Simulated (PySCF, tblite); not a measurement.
# C₄H₁₀BCl₃Ge: geometry, infrared bands and NMR shifts

Aim: predict the infrared bands and NMR shifts of C₄H₁₀BCl₃Ge (`C[C](C)(C)[Ge@@H]([Cl])[B](Cl)Cl`).

Programs: tblite 0.8.0 and PySCF 2.14.0, with density-fitted response routines of our own. Each step states its level of theory. These are calculated values for one molecule in the gas phase, unless marked as measured. Atoms are numbered from 0 throughout.

## Step 1: The molecule as given

19 atoms, charge 0, multiplicity 1; geometry from: force field or distance geometry start.

Bonds of the start (Å): C0–C1 1.52, C1–C2 1.49, C1–C3 1.51, C1–Ge4 1.94, Ge4–Cl5 2.14, Ge4–B6 2.03, B6–Cl7 1.86, B6–Cl8 1.86, C0–H9 1.13, C0–H10 1.10, C0–H11 1.10, C2–H12 1.13, C2–H13 1.11, C2–H14 1.12, C3–H15 1.12, C3–H16 1.11, C3–H17 1.09, Ge4–H18 1.55.

## Step 2: Relaxing the molecule with GFN2-xTB

What the job is given:

```
{"job": {"kind": "relax", "xc": "GFN2-xTB", "basis": "xTB"}, "charge": 0, "multiplicity": 1}
C     -1.200700    -1.209800    -0.538000
C     -0.487200     0.035600    -0.040200
C     -1.516600     0.894200     0.618200
C      0.164300     0.656400    -1.246900
Ge     0.882000    -0.362000     1.276100
Cl     0.893800    -2.397800     1.944300
B      2.680800     0.041000     0.416500
Cl     3.067600     1.838300     0.162500
Cl     3.432900    -1.239000    -0.698900
H     -2.150800    -0.885500    -1.053400
H     -1.493700    -1.876700     0.288700
H     -0.595600    -1.694300    -1.317200
H     -1.679400     0.548200     1.676500
H     -2.506600     0.780200     0.120600
H     -1.284100     1.985900     0.608800
H      1.076900     0.048300    -1.458000
H     -0.512200     0.519000    -2.111000
H      0.501600     1.677700    -1.098200
H      0.717200     0.649500     2.442200
```

Command:

```
$ OMP_NUM_THREADS=1 python probes_run.py task.json out
```

One launch serves the whole session: the jobs run in the order shown.

Log:

```text
step      E/eV     max force
  0    -831.19558    2.200
  1    -831.55325    1.751
  2    -831.81095    0.722
  3    -831.85659    0.454
  4    -831.90558    0.451
  5    -831.92766    0.413
  6    -831.96785    0.553
  7    -832.00003    0.578
  8    -832.03312    0.594
  9    -832.05352    0.417
 10    -832.06996    0.383
 11    -832.08424    0.439
 12    -832.09899    0.402
 13    -832.11360    0.333
 14    -832.12625    0.273
 15    -832.13578    0.249
 16    -832.14382    0.261
 17    -832.15203    0.274
 18    -832.16116    0.313
 19    -832.17235    0.344
 20    -832.18447    0.319
 21    -832.19509    0.296
 22    -832.20472    0.321
 23    -832.21300    0.339
 24    -832.21945    0.291
 25    -832.22459    0.181
 26    -832.22767    0.126
 27    -832.22960    0.142
 28    -832.23158    0.190
 29    -832.23380    0.182
 30    -832.23597    0.120
 31    -832.23771    0.097
 32    -832.23901    0.094
 33    -832.24022    0.120
 34    -832.24159    0.128
 35    -832.24299    0.115
 36    -832.24418    0.096
 37    -832.24500    0.072
 38    -832.24553    0.061
 39    -832.24595    0.058
 40    -832.24631    0.047
 41    -832.24655    0.034
 42    -832.24668    0.025
 43    -832.24678    0.030
 44    -832.24688    0.027
 45    -832.24698    0.028
 46    -832.24707    0.022
 47    -832.24718    0.033
 48    -832.24733    0.037
 49    -832.24750    0.047
 50    -832.24765    0.040
 51    -832.24776    0.020
 52    -832.24785    0.024
 53    -832.24795    0.028
 54    -832.24804    0.030
 55    -832.24811    0.021
 56    -832.24816    0.019
 57    -832.24822    0.022
 58    -832.24828    0.028
 59    -832.24835    0.025
 60    -832.24844    0.024
 61    -832.24855    0.030
 62    -832.24871    0.045
 63    -832.24891    0.052
 64    -832.24911    0.041
 65    -832.24925    0.033
 66    -832.24934    0.027
 67    -832.24943    0.033
 68    -832.24954    0.045
 69    -832.24970    0.047
 70    -832.24993    0.043
 71    -832.25024    0.058
 72    -832.25067    0.064
 73    -832.25131    0.079
 74    -832.25220    0.103
 75    -832.25317    0.090
 76    -832.25401    0.058
 77    -832.25463    0.062
 78    -832.25493    0.110
 79    -832.25572    0.097
 80    -832.25638    0.074
 81    -832.25716    0.090
 82    -832.25764    0.061
 83    -832.25798    0.052
 84    -832.25852    0.068
 85    -832.25913    0.061
 86    -832.26272    0.106
 87    -832.26541    0.114
 88    -832.26421    0.357
 89    -832.26924    0.111
 90    -832.27145    0.109
 91    -832.27565    0.244
 92    -832.27805    0.079
 93    -832.28003    0.114
 94    -832.28279    0.146
 95    -832.28532    0.109
 96    -832.28700    0.070
 97    -832.28786    0.100
 98    -832.28823    0.067
 99    -832.28876    0.050
100    -832.28940    0.055
101    -832.28997    0.058
102    -832.29081    0.052
103    -832.29164    0.064
104    -832.29244    0.055
105    -832.29309    0.045
106    -832.29359    0.040
107    -832.29389    0.030
108    -832.29405    0.042
109    -832.29414    0.022
110    -832.29424    0.026
111    -832.29437    0.020
112    -832.29452    0.020
113    -832.29467    0.025
114    -832.29483    0.031
115    -832.29504    0.035
116    -832.29532    0.035
117    -832.29564    0.038
118    -832.29593    0.030
119    -832.29614    0.022
120    -832.29626    0.020
121    -832.29635    0.018
122    -832.29643    0.018
123    -832.29649    0.019
124    -832.29653    0.013
125    -832.29655    0.011
126    -832.29657    0.011
127    -832.29660    0.011
128    -832.29664    0.014
129    -832.29668    0.017
130    -832.29673    0.015
131    -832.29677    0.017
132    -832.29681    0.015
133    -832.29687    0.013
134    -832.29691    0.014
135    -832.29695    0.014
136    -832.29698    0.013
137    -832.29702    0.013
138    -832.29707    0.015
139    -832.29713    0.018
140    -832.29717    0.016
141    -832.29721    0.014
142    -832.29724    0.014
143    -832.29728    0.013
144    -832.29732    0.019
145    -832.29735    0.018
146    -832.29739    0.014
147    -832.29743    0.013
148    -832.29748    0.016
149    -832.29751    0.015
150    -832.29755    0.015
151    -832.29759    0.017
152    -832.29765    0.018
153    -832.29773    0.023
154    -832.29783    0.032
155    -832.29797    0.035
156    -832.29812    0.031
157    -832.29828    0.025
158    -832.29842    0.028
159    -832.29850    0.043
160    -832.29864    0.052
161    -832.29878    0.024
162    -832.29895    0.013
163    -832.29905    0.020
164    -832.29911    0.020
165    -832.29917    0.022
166    -832.29924    0.020
167    -832.29929    0.017
168    -832.29934    0.020
169    -832.29940    0.016
170    -832.29948    0.017
171    -832.29959    0.018
172    -832.29968    0.022
173    -832.29980    0.026
174    -832.29994    0.025
175    -832.29973    0.098
176    -832.30016    0.023
177    -832.30023    0.024
178    -832.30038    0.029
179    -832.30044    0.026
180    -832.30072    0.024
181    -832.30088    0.029
182    -832.30107    0.033
183    -832.30119    0.027
184    -832.30133    0.034
185    -832.30148    0.032
186    -832.30161    0.032
187    -832.30179    0.027
188    -832.30191    0.026
189    -832.30206    0.024
190    -832.30221    0.032
191    -832.30236    0.038
192    -832.30245    0.029
193    -832.30252    0.020
194    -832.30257    0.016
195    -832.30260    0.017
196    -832.30263    0.016
197    -832.30266    0.014
198    -832.30270    0.017
199    -832.30275    0.019
200    -832.30283    0.027
201    -832.30293    0.031
202    -832.30303    0.024
203    -832.30311    0.020
204    -832.30317    0.021
205    -832.30325    0.030
206    -832.30330    0.039
207    -832.30343    0.029
208    -832.30354    0.031
209    -832.30365    0.023
210    -832.30373    0.025
211    -832.30382    0.022
212    -832.30385    0.036
213    -832.30393    0.013
214    -832.30397    0.012
215    -832.30403    0.015
216    -832.30406    0.015
217    -832.30408    0.009
```

Hardware: 1 thread of Arm Neoverse N1, shared host.

Relaxation path: (not every step is listed)

| step | energy from step 0 (eV) | largest force (eV/Å) |
| --- | --- | --- |
| 0 | 0.0000 | 2.2004 |
| 1 | -0.3577 | 1.7513 |
| 2 | -0.6154 | 0.7219 |
| 3 | -0.6610 | 0.4537 |
| 4 | -0.7100 | 0.4506 |
| 5 | -0.7321 | 0.4128 |
| 6 | -0.7723 | 0.5534 |
| 7 | -0.8045 | 0.5783 |
| 8 | -0.8375 | 0.5944 |
| 28 | -1.0360 | 0.1896 |
| 48 | -1.0518 | 0.0374 |
| 68 | -1.0540 | 0.0447 |
| 88 | -1.0686 | 0.3572 |
| 108 | -1.0985 | 0.0424 |
| 128 | -1.1011 | 0.0145 |
| 148 | -1.1019 | 0.0164 |
| 168 | -1.1038 | 0.0197 |
| 188 | -1.1063 | 0.0259 |
| 208 | -1.1080 | 0.0313 |
| 212 | -1.1083 | 0.0357 |
| 213 | -1.1084 | 0.0131 |
| 214 | -1.1084 | 0.0119 |
| 215 | -1.1085 | 0.0146 |
| 216 | -1.1085 | 0.0152 |
| 217 | -1.1085 | 0.0092 |

Distances of close pairs at the start and the end, largest changes first:

| bond | before (Å) | after (Å) | change (Å) |
| --- | --- | --- | --- |
| B6–Cl8 | 1.857 | 1.703 | -0.154 |
| B6–Cl7 | 1.856 | 1.703 | -0.152 |
| C1–Ge4 | 1.940 | 2.047 | +0.107 |
| C0–H9 | 1.128 | 1.090 | -0.039 |
| C2–H12 | 1.125 | 1.088 | -0.037 |
| Ge4–B6 | 2.034 | 2.069 | +0.035 |
| C1–C2 | 1.493 | 1.523 | +0.030 |
| C2–H14 | 1.116 | 1.089 | -0.027 |

The next job starts from the end point, and lists it.

## Step 3: Infrared spectrum with GFN2-xTB

What the job is given:

```
{"job": {"kind": "ir", "xc": "GFN2-xTB", "basis": "xTB"}, "charge": 0, "multiplicity": 1}
C     -0.801426    -1.274987    -0.683564
C     -0.563910     0.121253    -0.121870
C     -1.803116     0.604589     0.620075
C     -0.223119     1.088618    -1.250846
Ge     1.028921     0.061227     1.163247
Cl     0.554718    -1.282345     2.750228
B      2.840315    -0.520589     0.349547
Cl     4.104275     0.609041     0.182118
Cl     3.071972    -2.115516    -0.200869
H     -1.632091    -1.266511    -1.388879
H     -1.041241    -1.971297     0.118583
H      0.084442    -1.639755    -1.203920
H     -2.038463    -0.065592     1.444531
H     -2.660276     0.637586    -0.051527
H     -1.640626     1.602767     1.023606
H      0.648622     0.744382    -1.806955
H     -1.059960     1.168633    -1.943952
H     -0.010570     2.081035    -0.855800
H      1.131729     1.426712     1.848787
```

Log:

```text
mode    cm-1     km/mol
  1       9.7      0.11
  2      27.3      0.10
  3      47.8      0.32
  4      63.6      1.29
  5      93.8      2.47
  6     146.0      0.21
  7     172.0      4.94
  8     210.9      0.18
  9     229.1      1.73
 10     241.2      8.04
 11     259.0      0.12
 12     263.7      1.28
 13     276.0      4.96
 14     334.2      3.72
 15     346.7      1.80
 16     361.1     29.75
 17     382.8      3.26
 18     390.3      7.20
 19     514.6      0.46
 20     637.4    162.98
 21     641.3    148.82
 22     758.2     19.37
 23     767.4     50.79
 24     852.9      5.81
 25     964.6      0.08
 26     969.8      0.33
 27     970.6      0.27
 28    1029.5      3.43
 29    1030.8      4.04
 30    1187.3     48.11
 31    1231.2      2.80
 32    1234.3      0.91
 33    1403.7      8.43
 34    1405.4      8.40
 35    1424.7      5.22
 36    1483.4      1.35
 37    1484.8      1.02
 38    1485.9      0.21
 39    1499.4      5.21
 40    1501.8      8.06
 41    1502.2      5.60
 42    1791.8    412.74
 43    2994.8      3.30
 44    2998.1     38.78
 45    3001.7      0.67
 46    3004.7     62.36
 47    3008.0    103.72
 48    3010.9     28.70
 49    3015.0     13.36
 50    3017.0     34.72
 51    3024.3     39.43
```

Hardware: 1 thread of Arm Neoverse N1, shared host.

The strongest bands and the atoms that carry them (share of the mass-weighted mode):

| cm⁻¹ | km/mol | atoms |
| --- | --- | --- |
| 637 | 163.0 | H18 88 % |
| 641 | 148.8 | H18 95 % |
| 767 | 50.8 | B6 81 % |
| 1187 | 48.1 | C1 34 % |
| 1792 | 412.7 | H18 99 % |
| 3005 | 62.4 | H13 51 %, H11 15 %, H15 13 % |
| 3008 | 103.7 | H17 31 %, H9 24 %, H13 18 %, H16 11 % |
| 3024 | 39.4 | H12 81 % |

## Step 4: NMR shieldings: PBE0/pcSseg-1

Settings changed since step 3:

```diff
@@ -1,2 +1,2 @@
-{"job": {"kind": "ir", "xc": "GFN2-xTB", "basis": "xTB"}, "charge": 0, "multiplicity": 1}
+{"job": {"kind": "nmr", "xc": "PBE0", "basis": "pcSseg-1"}, "charge": 0, "multiplicity": 1}
 C     -0.801426    -1.274987    -0.683564
```

Method: GIAO PBE0/pcSseg-1 NMR shielding, non-relativistic, gas phase.

Log:

```text
coarse grid: 76984 points
cycle   1  E = -3639.6716956389  dE =  2.466e-01  |g| = 9.827e-01  |ddm| = 3.988e+00
cycle   2  E = -3639.5909339762  dE =  8.076e-02  |g| = 1.128e+00  |ddm| = 1.435e+00
cycle   3  E = -3639.7775636407  dE = -1.866e-01  |g| = 1.392e-01  |ddm| = 9.797e-01
cycle   4  E = -3639.7819361660  dE = -4.373e-03  |g| = 5.777e-02  |ddm| = 1.941e-01
cycle   5  E = -3639.7827600985  dE = -8.239e-04  |g| = 9.014e-03  |ddm| = 5.575e-02
cycle   6  E = -3639.7827795751  dE = -1.948e-05  |g| = 2.325e-03  |ddm| = 1.371e-02
cycle   7  E = -3639.7827808480  dE = -1.273e-06  |g| = 8.869e-04  |ddm| = 3.324e-03
final grid: 158040 points
cycle   8  E = -3639.7828494095  dE = -2.179e-08  |g| = 1.185e-03  |ddm| = 3.859e-03
cycle   9  E = -3639.7828490204  dE =  3.891e-07  |g| = 1.688e-03  |ddm| = 2.963e-03
cycle  10  E = -3639.7828497713  dE = -7.509e-07  |g| = 1.163e-04  |ddm| = 1.779e-03
cycle  11  E = -3639.7828497743  dE = -3.003e-09  |g| = 1.226e-05  |ddm| = 1.051e-04
cycle  12  E = -3639.7828497743  dE = -3.365e-11  |g| = 6.232e-06  |ddm| = 1.852e-05
converged SCF energy = -3639.7828497743

GIAO shielding tensors (ppm)
atom      isotropic    diamagn.    paramagn.     s11        s22        s33       span
  0 C      158.588     247.731     -89.143    143.020    148.719    184.025     41.005
  1 C      146.861     245.319     -98.457    134.984    139.823    165.777     30.792
  2 C      157.784     247.301     -89.517    139.409    147.847    186.095     46.687
  3 C      157.847     248.350     -90.503    141.805    145.786    185.949     44.144
  4 Ge    1356.281    2756.538   -1400.257   1271.622   1388.803   1408.419    136.797
  5 Cl    1031.215    1149.371    -118.156   1009.757   1030.622   1053.265     43.507
  6 B       27.919     192.577    -164.658    -32.749     21.961     94.545    127.294
  7 Cl     553.793    1146.761    -592.968    175.003    598.700    887.677    712.673
  8 Cl     563.533    1147.447    -583.913    188.711    588.763    913.126    724.415
  9 H       30.813      31.106      -0.293     26.773     28.025     37.643     10.871
 10 H       29.933      31.174      -1.242     25.400     29.676     34.722      9.322
 11 H       30.272      31.407      -1.134     24.637     30.047     36.132     11.495
 12 H       30.044      30.793      -0.749     24.636     30.173     35.323     10.687
 13 H       30.874      30.660       0.214     27.014     27.808     37.801     10.787
 14 H       30.492      30.911      -0.419     25.958     28.301     37.217     11.259
 15 H       30.660      31.534      -0.874     25.563     30.253     36.164     10.601
 16 H       30.628      31.085      -0.457     26.716     27.616     37.551     10.834
 17 H       30.359      31.462      -1.103     26.058     28.406     36.614     10.556
 18 H       26.502      29.926      -3.425     20.663     21.710     37.132     16.469
```

Run time: 2 min. Hardware: 1 thread of Arm Neoverse N1, shared host; peak memory 1.2 GiB.

Shifts follow as δ = σ(reference) − σ, with reference shieldings (ppm) from runs at the same level and on the same kind of geometry: 1H TMS 31.72, 13C TMS 186.9, 11B BF3·OEt2 100.1, 73Ge GeMe4 1331, 35Cl HCl 950. The references are single molecules in the gas phase. Atoms listed in one row are averaged.

| atoms | environment | σ (ppm) | δ (ppm) |
| --- | --- | --- | --- |
| C1 | fully substituted sp3 carbon bonded to Ge | 146.9 | 40.1 |
| C0, C2, C3 | methyl carbon | 158.1 | 28.9 |
| H18 | hydrogen on a germanium bonded to C, B, Cl | 26.50 | 5.22 |
| H9, H10, H11, H12, H13 and 4 more | hydrogen on a methyl carbon | 30.45 | 1.26 |
| Ge4 | germanium bonded to C, B, Cl, H | 1356 | -25 |
| Cl7, Cl8 | chlorine bonded to B | 559 | 391 |
| Cl5 | chlorine bonded to Ge | 1031 | -81 |
| B6 | boron bonded to 2 Cl, Ge | 27.9 | 72.1 |

The run also stored atomic charges by several schemes (e):

| atoms | Mulliken | IAO | Hirshfeld | ESP fit |
| --- | --- | --- | --- | --- |
| C0, C2, C3 | -0.15 | -0.41 | -0.12 | -0.52 |
| C1 | -0.80 | -0.13 | -0.03 | 0.48 |
| Ge4 | 0.49 | 0.63 | 0.29 | 0.14 |
| Cl5 | -0.33 | -0.32 | -0.16 | -0.21 |
| B6 | 0.24 | -0.11 | 0.08 | 0.17 |
| Cl7, Cl8 | -0.13 | 0.01 | -0.03 | -0.07 |

Mayer bond orders: C0–C1 0.99, C1–C2 1.00, C1–C3 0.99, C1–Ge4 0.86, Ge4–Cl5 0.95, Ge4–B6 0.89, B6–Cl7 1.19, B6–Cl8 1.20.

## Step 5: Outcome

```
                                                                quantity                  value
                               strongest single infrared mode (GFN2-xTB)  1792 cm⁻¹, 413 km/mol
                                            zero-point energy (GFN2-xTB)          83.9 kcal/mol
 13C shifts against TMS (PBE0/pcSseg-1, means over atoms taken as alike)         40.1, 28.9 ppm
  1H shifts against TMS (PBE0/pcSseg-1, means over atoms taken as alike)         5.22, 1.26 ppm
                               73Ge shifts against GeMe4 (PBE0/pcSseg-1)                -25 ppm
35Cl shifts against HCl (PBE0/pcSseg-1, means over atoms taken as alike)           391, -81 ppm
                             11B shifts against BF3·OEt2 (PBE0/pcSseg-1)               72.1 ppm
```

The optimisation took 217 steps and gained 1.109 eV; among the close pairs (by a distance rule), B6–Cl8 changed most, from 1.857 to 1.703 Å. All 51 modes are real, so the xTB geometry is a minimum. The strongest single mode, at 1792 cm⁻¹, moves mainly H18. Unscaled tight-binding wavenumbers are off by several per cent, some by more. Its intensities can rank the bands wrongly. At PBE0/pcSseg-1: Shielding is most anisotropic at Cl7, Cl8 (span 719 ppm, paramagnetic term -588 ppm). Spin-orbit coupling is left out, which matters for shieldings and couplings at and beside the heavy atoms.
